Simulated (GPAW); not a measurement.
Runs of GPAW 26.7.0 on MoSe. It takes space group Pm-3m (No. 221, cubic). The conventional cell has a = 3.500 Å, b = 3.500 Å, c = 3.500 Å, α = 90.00°, β = 90.00°, γ = 90.00°. Mo (site symmetry m-3m) has 8 Se at 3.03 Å as nearest neighbours. Se (site symmetry m-3m) has 8 Mo at 3.03 Å as nearest neighbours. The cell was built by a generator and needn't be a form met in nature.

| level | U | gap on the mesh (eV) | pressure (GPa) |
| --- | --- | --- | --- |
| LDA+U | Mo d U = 6 eV | 0.97 | -10.3 |
| LDA | - | none | -32.0 |
| LDA+U | Mo d U = 1 eV | none | -31.9 |
| LDA+U | Mo d U = 5 eV | 1.01 | (a) |
| LDA+U | Mo d U = 2 eV | none | -31.7 |

Alike in all rows: task single point; potentials or basis the program's PAW data sets (release 1.2.1) made for this functional, pw; no spin polarisation; cell as given; k mesh 8 × 8 × 8; cutoff (eV) 600; smearing fermi-dirac 0.05 eV.

Fill in the values left out.

(a) -12.5.

Caveats: the pressure on the cell as given is tens of GPa (some runs); U without spin polarisation on a metal has little footing (some runs).

A k mesh can miss the band edges, and the runs leave out spin-orbit coupling on Mo, Se.

A gap of «none» marks a metal or a gap under the smearing width.

Runs at the PBE level aren't shown here.

Wall time of the runs with 2 atoms in the input: LDA single point, 15 s; LDA+U single point (4 runs), 15 to 24 s each. They ran on one thread of Arm Neoverse V1. The times give a sense of scale, and aren't a controlled comparison. The hosts were shared with other jobs, which can slow a run.
